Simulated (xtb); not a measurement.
**C2H3AgO (Ag(CO)Me): GFN1-xTB**

What is the vertical singlet–triplet gap of C2H3AgO (Ag(CO)Me) at GFN1-xTB? 

Program for the calculation: xtb 6.7.1.

6 further runs of the same task are left out: 6 set aside as unsound or not needed.

## Step 1: The system as given

The species is C2H3AgO (7 atoms), meant as a singlet with charge 0. SMILES: `[CH3][Ag]<-[C-]#[O+]`. The shape comes from GFN2-xTB, which is rough for such elements, and wasn't checked as a minimum.

Bond lengths: Ag1–C2 2.027 Å, C2–O3 1.143 Å, Ag1–C4 2.166 Å, C4–H5 1.093 Å, C4–H6 1.097 Å, C4–H7 1.093 Å. Angles: Ag1–C2–O3 130.0°, C2–Ag1–C4 137.6°, Ag1–C4–H5 114.1°, Ag1–C4–H6 108.7°, Ag1–C4–H7 114.5°, H5–C4–H6 106.5°, H5–C4–H7 106.1°, H6–C4–H7 106.5°.

## Step 2: Energy and forces at GFN1-xTB

Input file mol.coord:

```
$coord
     -0.726845359315      1.605586904527      1.252094735655  ag
     -0.291301282111      0.549456767996      4.907505362086  c
      0.484676956444     -1.286809004564      5.737851021246  o
      0.012698959557      0.040043296581     -2.455850277041  c
     -1.687468737507     -0.327829688100     -3.569409190499  h
      0.972358577426     -1.782710934188     -2.226418628250  h
      1.235880885505      1.202281555009     -3.645754125934  h
$end
```

Started as:

```sh
$ xtb --gfn 1 --grad -c 0 -u 0 -- mol.coord > out.txt 2> xtb.err
```

Output:

```text
* xtb version 6.7.1
[...]
          :  # basis functions                  28          :
[...]
          :  # electrons                        28          :
[...]
          :  Hamiltonian                  GFN1-xTB          :
[...]
          :  net charge                          0          :
          :  unpaired electrons                  0          :
[...]
   *** convergence criteria satisfied after 11 iterations ***
[...]
         ::                     SUMMARY                     ::
         :::::::::::::::::::::::::::::::::::::::::::::::::::::
         :: total energy             -14.269621094055 Eh    ::
         :: gradient norm              0.022056714833 Eh/a0 ::
         :: HOMO-LUMO gap              1.810907036136 eV    ::
         ::.................................................::
         :: SCC energy               -14.392574678503 Eh    ::
         :: -> electrostatic           0.043941320050 Eh    ::
         :: repulsion energy           0.124765412717 Eh    ::
         :: dispersion energy         -0.001811828270 Eh    ::
         :: halogen bond corr.         0.000000000000 Eh    ::
         :: add. restraining           0.000000000000 Eh    ::
         :: total charge               0.000000000000 e     ::
         :::::::::::::::::::::::::::::::::::::::::::::::::::::
[...]
        14        2.0000           -0.3747663             -10.1979 (HOMO)
        15                         -0.3082167              -8.3870 (LUMO)
[...]
     #   Z sym  total        # sym  WBO       # sym  WBO       # sym  WBO
 ---------------------------------------------------------------------------
     1  47 ag   1.947 --     4 c    0.934     2 c    0.820     3 o    0.141
     2   6 c    3.102 --     3 o    2.232     1 ag   0.820
     3   8 o    2.395 --     2 c    2.232     1 ag   0.141
     4   6 c    3.926 --     7 h    0.978     5 h    0.977     6 h    0.975
                             1 ag   0.934
     5   1 h    1.003 --     4 c    0.977
     6   1 h    1.005 --     4 c    0.975
     7   1 h    1.003 --     4 c    0.978
 ---------------------------------------------------------------------------
[...]
          | TOTAL ENERGY              -14.269621094055 Eh   |
          | GRADIENT NORM               0.022056714833 Eh/α |
          | HOMO-LUMO GAP               1.810907036136 eV   |
           -------------------------------------------------
[...]
```

Standard error:

```text
normal termination of xtb
```

Run time: 0.026 s. Hardware: 1 thread of Intel Xeon 6975P-C (Granite Rapids), shared host.

## Step 3: The triplet at the same level

mol.coord is that of step 2.

Started as:

```sh
$ xtb mol.coord --gfn 1 -c 0 --uhf 2 --grad | tee mol.out
```

Output:

```text
* xtb version 6.7.1
[...]
          :  # basis functions                  28          :
[...]
          :  # electrons                        28          :
[...]
          :  Hamiltonian                  GFN1-xTB          :
[...]
          :  net charge                          0          :
          :  unpaired electrons                  2          :
[...]
   *** convergence criteria satisfied after 12 iterations ***
[...]
         ::                     SUMMARY                     ::
         :::::::::::::::::::::::::::::::::::::::::::::::::::::
         :: total energy             -14.167845086768 Eh    ::
         :: gradient norm              0.110956311027 Eh/a0 ::
         :: HOMO-LUMO gap              0.026524525551 eV    ::
         ::.................................................::
         :: SCC energy               -14.290798671215 Eh    ::
         :: -> electrostatic           0.052576712053 Eh    ::
         :: repulsion energy           0.124765412717 Eh    ::
         :: dispersion energy         -0.001811828270 Eh    ::
         :: halogen bond corr.         0.000000000000 Eh    ::
         :: add. restraining           0.000000000000 Eh    ::
         :: total charge              -0.000000000000 e     ::
         :::::::::::::::::::::::::::::::::::::::::::::::::::::
[...]
        15        0.6255           -0.2732563              -7.4357 (HOMO)
        16        0.3745           -0.2722816              -7.4092 (LUMO)
[...]
     #   Z sym  total        # sym  WBO       # sym  WBO       # sym  WBO
 ---------------------------------------------------------------------------
     1  47 ag   1.850 --     2 c    0.912     4 c    0.779     3 o    0.124
     2   6 c    2.995 --     3 o    2.027     1 ag   0.912
     3   8 o    2.161 --     2 c    2.027     1 ag   0.124
     4   6 c    3.786 --     7 h    0.986     5 h    0.985     6 h    0.979
                             1 ag   0.779
     5   1 h    1.006 --     4 c    0.985
     6   1 h    1.004 --     4 c    0.979
     7   1 h    1.005 --     4 c    0.986
 ---------------------------------------------------------------------------
[...]
          | TOTAL ENERGY              -14.167845086768 Eh   |
          | GRADIENT NORM               0.110956311027 Eh/α |
          | HOMO-LUMO GAP               0.026524525551 eV   |
           -------------------------------------------------
[...]
```

Standard error:

```text
normal termination of xtb
```

Wall time 0.026 s (1 thread of Intel Xeon 6975P-C (Granite Rapids), shared host).

## Step 4: Outcome

At GFN1-xTB:

```
                                        quantity         value
                           singlet: total energy  -14.26962 Eh
                          singlet: dipole moment        3.07 D
                            singlet: HOMO energy     -10.20 eV
                            singlet: LUMO energy      -8.39 eV
                          singlet: HOMO–LUMO gap       1.81 eV
                      singlet: dispersion energy  -4.76 kJ/mol
               singlet: largest force on an atom    0.706 eV/Å
                           triplet: total energy  -14.16785 Eh
                          triplet: dipole moment        3.73 D
            triplet: HOMO energy (partly filled)      -7.44 eV
                            triplet: LUMO energy      -7.41 eV
                      triplet: dispersion energy  -4.76 kJ/mol
               triplet: largest force on an atom    3.978 eV/Å
vertical energy of the triplet above the singlet      2.769 eV
```

**Reading.** The method runs without spin polarisation, so open shells lack the exchange term that lowers high spin: such gaps come out too high and can have the wrong sign. The largest force (singlet) is 0.71 eV/Å: the shape isn't a stationary point for this species at this level. At this shape the triplet lies 2.77 eV (64 kcal/mol) above the singlet. Mulliken charges (triplet) run from -0.37 on O3 to +0.28 on Ag1.
